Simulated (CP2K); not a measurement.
**A workflow on GeNH3Cl (SMILES [NH2][GeH][Cl])**

We compute a geometry optimisation (doublet GeNH3Cl, UB3LYP-D2/TZVP-MOLOPT-PBE0-GTH), then energy and gradient (singlet GeNH3Cl+, B3LYP-D2/TZVP-MOLOPT-PBE0-GTH), then a geometry optimisation (singlet GeNH3Cl+, B3LYP-D2/TZVP-MOLOPT-PBE0-GTH), then energy and gradient (doublet GeNH3Cl, UB3LYP-D2/TZVP-MOLOPT-PBE0-GTH) of ClGeH3N. 

Program for the calculation: CP2K 2026.2.

### 1 Starting point

The species is GeNH3Cl (6 atoms), meant as a doublet with charge 0. As SMILES, `[NH2][GeH][Cl]`. The coordinates come from a PBE0-D4/def2-TZVP relaxation. This is one conformer, not always the lowest. The run starts from this shape.

Bond lengths: N1–Ge2 1.835 Å, Ge2–Cl3 2.170 Å, N1–H4 1.011 Å, N1–H5 1.011 Å, Ge2–H6 1.560 Å. Angles: N1–Ge2–Cl3 104.1°, N1–Ge2–H6 106.5°, Cl3–Ge2–H6 107.8°, Ge2–N1–H4 115.7°, Ge2–N1–H5 115.6°, H4–N1–H5 109.8°.

### 2 A structure relaxation at UB3LYP-D2/TZVP-MOLOPT-PBE0-GTH (core potential, admm type typed, ngrids 4) (run 1)

Contents of molecule.pdb:

```
HETATM    1 N    MOL A   1      -0.446   0.318  -0.788  1.00  0.00           N
HETATM    2 Ge   MOL A   1       0.075  -0.151   0.908  1.00  0.00          GE
HETATM    3 Cl   MOL A   1       1.243  -1.957   0.623  1.00  0.00          CL
HETATM    4 H    MOL A   1      -0.984   1.171  -0.861  1.00  0.00           H
HETATM    5 H    MOL A   1      -0.889  -0.414  -1.327  1.00  0.00           H
HETATM    6 H    MOL A   1       1.043   0.969   1.399  1.00  0.00           H
END
```

Contents of calc.inp:

```
&GLOBAL
  PROJECT_NAME calc
  RUN_TYPE GEO_OPT
  PRINT_LEVEL LOW
&END GLOBAL

&MOTION
  &GEO_OPT
    OPTIMIZER LBFGS
    MAX_ITER 60
    MAX_FORCE 4.5E-04
    RMS_FORCE 3.0E-04
  &END GEO_OPT
  &PRINT
    &TRAJECTORY
      &EACH
        GEO_OPT 1
      &END EACH
    &END TRAJECTORY
    &FORCES ON
      &EACH
        GEO_OPT 1
      &END EACH
    &END FORCES
    &RESTART OFF
    &END RESTART
    &RESTART_HISTORY OFF
    &END RESTART_HISTORY
  &END PRINT
&END MOTION

&FORCE_EVAL
  METHOD Quickstep
  &DFT
    BASIS_SET_FILE_NAME BASIS_MOLOPT_UZH
    BASIS_SET_FILE_NAME BASIS_ADMM_UZH
    POTENTIAL_FILE_NAME POTENTIAL_UZH
    CHARGE 0
    MULTIPLICITY 2
    UKS T
    &QS
      METHOD GPW
      EPS_DEFAULT 1.0E-10
    &END QS
    &MGRID
      CUTOFF 350
      REL_CUTOFF 40
      NGRIDS 4
    &END MGRID
    &POISSON
      PERIODIC NONE
      POISSON_SOLVER MULTIPOLE
    &END POISSON
    &SCF
      SCF_GUESS ATOMIC
      EPS_SCF 1.0E-06
      MAX_SCF 100
      ADDED_MOS 3
      &DIAGONALIZATION
        ALGORITHM STANDARD
      &END DIAGONALIZATION
      &MIXING
        METHOD DIRECT_P_MIXING
        ALPHA 0.4
      &END MIXING
    &END SCF
    &XC
      &XC_FUNCTIONAL
        &HYB_GGA_XC_B3LYP
        &END HYB_GGA_XC_B3LYP
      &END XC_FUNCTIONAL
      &HF
        FRACTION 0.2
        &SCREENING
          EPS_SCHWARZ 1.0E-09
          SCREEN_ON_INITIAL_P F
        &END SCREENING
        &INTERACTION_POTENTIAL
          POTENTIAL_TYPE COULOMB
        &END INTERACTION_POTENTIAL
        &MEMORY
          MAX_MEMORY 1750
        &END MEMORY
      &END HF
      &VDW_POTENTIAL
        POTENTIAL_TYPE PAIR_POTENTIAL
        &PAIR_POTENTIAL
          TYPE DFTD2
          REFERENCE_FUNCTIONAL B3LYP
          R_CUTOFF 15
        &END PAIR_POTENTIAL
      &END VDW_POTENTIAL
    &END XC
    &AUXILIARY_DENSITY_MATRIX_METHOD
      METHOD BASIS_PROJECTION
      ADMM_PURIFICATION_METHOD NONE
      EXCH_CORRECTION_FUNC NONE
    &END AUXILIARY_DENSITY_MATRIX_METHOD
    &PRINT
      &MOMENTS
        PERIODIC F
        REFERENCE COM
        MAX_MOMENT 1
      &END MOMENTS
      &MULLIKEN OFF
      &END MULLIKEN
      &HIRSHFELD OFF
      &END HIRSHFELD
    &END PRINT
  &END DFT
  &SUBSYS
    &CELL
      ABC [angstrom] 8.6 9.5 9.1
      PERIODIC NONE
    &END CELL
    &TOPOLOGY
      COORD_FILE_NAME molecule.pdb
      COORD_FILE_FORMAT PDB
      CONN_FILE_FORMAT OFF
      &CENTER_COORDINATES
      &END CENTER_COORDINATES
    &END TOPOLOGY
    &KIND N
      BASIS_SET ORB TZVP-MOLOPT-PBE0-GTH-q5
      BASIS_SET AUX_FIT admm-dzp-q5
      POTENTIAL GTH-PBE0-q5
    &END KIND
    &KIND Ge
      BASIS_SET ORB TZVP-MOLOPT-PBE0-GTH-q4
      BASIS_SET AUX_FIT admm-dzp-q4
      POTENTIAL GTH-PBE0-q4
    &END KIND
    &KIND Cl
      BASIS_SET ORB TZVP-MOLOPT-PBE0-GTH-q7
      BASIS_SET AUX_FIT admm-dzp-q7
      POTENTIAL GTH-PBE0-q7
    &END KIND
    &KIND H
      BASIS_SET ORB TZVP-MOLOPT-PBE0-GTH-q1
      BASIS_SET AUX_FIT admm-dzp-q1
      POTENTIAL GTH-PBE0-q1
    &END KIND
  &END SUBSYS
&END FORCE_EVAL
```

Launch:

```sh
OMP_NUM_THREADS=2 cp2k.psmp -i calc.inp > calc.out 2>&1
```

Log:

```text
CP2K| version string:                                       CP2K version 2026.2
[...]
 GLOBAL| Method name                                                        CP2K
[...]
 GLOBAL| Run type                                                        GEO_OPT
[...]
                             - Atoms:                                          6
[...]
                             - Spherical basis functions:                     69
[...]
 Number of electrons:                                                         10
[...]
     1 P_Mix/Diag. 0.40E+00    2.1     1.26097883       -28.5954411384 -2.86E+01
[...]
  *** SCF run converged in    20 steps ***
[...]
 ENERGY| Total FORCE_EVAL ( QS ) energy [hartree]            -30.610120018927404
[...]
 OPT| Step number                                                              1
[...]
 OPT| Total energy [hartree]                                      -30.6106052330
[...]
 OPT| Step number                                                             11
[...]
 OPT| Total energy [hartree]                                      -30.6109229464
[...]
 OPT| Step number                                                             12
[...]
 OPT| Total energy [hartree]                                      -30.6109287047
[...]
 ***                    GEOMETRY OPTIMIZATION COMPLETED                      ***
[...]
    12 DIIS/Diag.  0.11E-06    1.4     0.00000011       -30.6109287047 -8.76E-12
  *** SCF run converged in    12 steps ***
[...]
  Overlap energy of the core charge distribution:               0.00000061016879
  Self energy of the core charge distribution:                -70.99174848659916
  Core Hamiltonian energy:                                     18.30736080381109
  Hartree energy:                                              29.68563266310499
  Exchange-correlation energy:                                 -6.25277731268245
  Hartree-Fock Exchange energy:                                -1.35665195715053
  Dispersion energy:                                           -0.00274502534027
  Total energy:                                               -30.61092870468753
  Integrated spin density:                                          1.0000000000
  Integrated absolute spin density:                                 1.0697784215
  Ideal and single determinant S**2 :                    0.750000       0.753734
[...]
  Dipole moment [Debye]
    X= -0.2464378E+01 Y=  0.2052235E+01 Z= -0.1682719E+00  Total=      3.2114086
 ENERGY| Total FORCE_EVAL ( QS ) energy [hartree]            -30.610928704687534
[...]
```

Run time: 5.1 min. Hardware: 2 threads of Intel Xeon Platinum 8488C (Sapphire Rapids), shared host; peak memory 1.1 GiB.

The path in brief:

```csv
step,energy from the first frame kept (eV)
0,0.0000
1,-0.0132
2,-0.0176
3,-0.0187
4,-0.0195
5,-0.0199
6,-0.0205
7,-0.0207
8,-0.0210
9,-0.0213
10,-0.0217
11,-0.0218
12,-0.0220
```

After the run. Bond lengths: N1–Ge2 1.860 Å, Ge2–Cl3 2.194 Å, N1–H4 1.024 Å, N1–H5 1.024 Å, Ge2–H6 1.540 Å. Angles: N1–Ge2–Cl3 104.2°, N1–Ge2–H6 105.5°, Cl3–Ge2–H6 106.5°, Ge2–N1–H4 114.0°, Ge2–N1–H5 114.0°, H4–N1–H5 107.9°.

### 3 The singlet cation: energy and gradient at B3LYP-D2/TZVP-MOLOPT-PBE0-GTH (core potential, admm type typed, ngrids 4) (run 2)

Contents of molecule.pdb:

```
HETATM    1 N    MOL A   1       3.742   5.494   3.713  1.00  0.00           N
HETATM    2 Ge   MOL A   1       4.240   5.003   5.437  1.00  0.00          GE
HETATM    3 Cl   MOL A   1       5.424   3.178   5.156  1.00  0.00          CL
HETATM    4 H    MOL A   1       3.152   6.330   3.672  1.00  0.00           H
HETATM    5 H    MOL A   1       3.272   4.751   3.188  1.00  0.00           H
HETATM    6 H    MOL A   1       5.220   6.094   5.908  1.00  0.00           H
END
```

Contents of gas.inp:

```
&global
 project_name gas
 run_type ENERGY_FORCE
 print_level MEDIUM
&end
&force_eval
 method Quickstep
 &dft
  basis_set_file_name BASIS_MOLOPT_UZH
  basis_set_file_name BASIS_ADMM_UZH
  potential_file_name POTENTIAL_UZH
  charge 1
  # Quickstep
  &qs
   method GPW
   eps_default 1.0E-10
  &end
  # real-space grids
  &mgrid
   cutoff 350
   rel_cutoff 40
   ngrids 4
  &end
  &poisson
   periodic NONE
   poisson_solver MULTIPOLE
  &end
  # self-consistent field
  &scf
   scf_guess ATOMIC
   eps_scf 1.0E-06
   max_scf 80
   added_mos 5
   &diagonalization
    algorithm STANDARD
   &end
   &mixing
    method DIRECT_P_MIXING
    alpha 0.4
   &end
  &end
  &xc
   &xc_functional
    &hyb_gga_xc_b3lyp
    &end
   &end
   # exact exchange
   &hf
    fraction 0.2
    &screening
     eps_schwarz 1.0E-09
    &end
    &memory
     max_memory 1750
    &end
   &end
   &vdw_potential
    potential_type PAIR_POTENTIAL
    &pair_potential
     type DFTD2
     reference_functional B3LYP
     r_cutoff 15
    &end
   &end
  &end
  &auxiliary_density_matrix_method
   method BASIS_PROJECTION
   admm_purification_method NONE
   exch_correction_func NONE
  &end
  # extra output
  &print
   &moments
    periodic F
    reference COM
    max_moment 1
   &end
   &mo ON
    energies T
    occupation_numbers T
    ndigits 6
    &each
     qs_scf 0
    &end
    add_last NUMERIC
   &end
   &hirshfeld OFF
   &end
  &end
 &end
 # atoms, cell and kinds
 &subsys
  &cell
   abc 8.7 9.6 9.1
   periodic NONE
  &end
  &topology
   coord_file_name molecule.pdb
   coord_file_format PDB
   conn_file_format OFF
   &center_coordinates
   &end
  &end
  &kind N
   basis_set ORB TZVP-MOLOPT-PBE0-GTH-q5
   basis_set AUX_FIT admm-dzp-q5
   potential GTH-PBE0-q5
  &end
  &kind Ge
   basis_set ORB TZVP-MOLOPT-PBE0-GTH-q4
   basis_set AUX_FIT admm-dzp-q4
   potential GTH-PBE0-q4
  &end
  &kind Cl
   basis_set ORB TZVP-MOLOPT-PBE0-GTH-q7
   basis_set AUX_FIT admm-dzp-q7
   potential GTH-PBE0-q7
  &end
  &kind H
   basis_set ORB TZVP-MOLOPT-PBE0-GTH-q1
   basis_set AUX_FIT admm-dzp-q1
   potential GTH-PBE0-q1
  &end
 &end
 &print
  &forces ON
  &end
 &end
&end
```

Launch:

```sh
OMP_NUM_THREADS=2 cp2k.psmp -i gas.inp -o gas.out
```

Log:

```text
CP2K| version string:                                       CP2K version 2026.2
[...]
 GLOBAL| Method name                                                        CP2K
[...]
 GLOBAL| Run type                                                   ENERGY_FORCE
[...]
 DFT| Spin restricted Kohn-Sham (RKS) calculation                            RKS
 DFT| Multiplicity                                                             1
[...]
 DFT| Charge                                                                   1
[...]
 FUNCTIONAL| HYB_GGA_XC_B3LYP:
[...]
 QS| Method:                                                                 GPW
[...]
 QS| Density cutoff [a.u.]:                                                175.0
[...]
 QS| Relative density cutoff [a.u.]:                                        20.0
[...]
                             - Atoms:                                          6
[...]
                             - Spherical basis functions:                     69
[...]
 Number of electrons:                                                         18
[...]
     1 P_Mix/Diag. 0.40E+00    1.7     2.47500787       -28.2305199851 -2.82E+01
[...]
    17 DIIS/Diag.  0.67E-06    0.8     0.00000092       -30.3001783753 -4.83E-12
  *** SCF run converged in    17 steps ***
[...]
  Overlap energy of the core charge distribution:               0.00000060619884
  Self energy of the core charge distribution:                -70.99174848659916
  Core Hamiltonian energy:                                     17.87735548619710
  Hartree energy:                                              30.08733785059336
  Exchange-correlation energy:                                 -5.98227521424363
  Hartree-Fock Exchange energy:                                -1.28810352417504
  Dispersion energy:                                           -0.00274509331032
  Total energy:                                               -30.30017837533885
[...]
  Dipole moment [Debye]
    X= -0.3276121E+01 Y=  0.3140972E+01 Z= -0.4431648E+00  Total=      4.5601609
  Decoupling Energy:                                               0.0994119638
 ENERGY| Total FORCE_EVAL ( QS ) energy [hartree]            -30.300178375337623
[...]
```

Wall time 18 s (2 threads of Intel Xeon Platinum 8488C (Sapphire Rapids), shared host); peak memory 0.92 GiB.

(Part 1 of 2 ends here.)
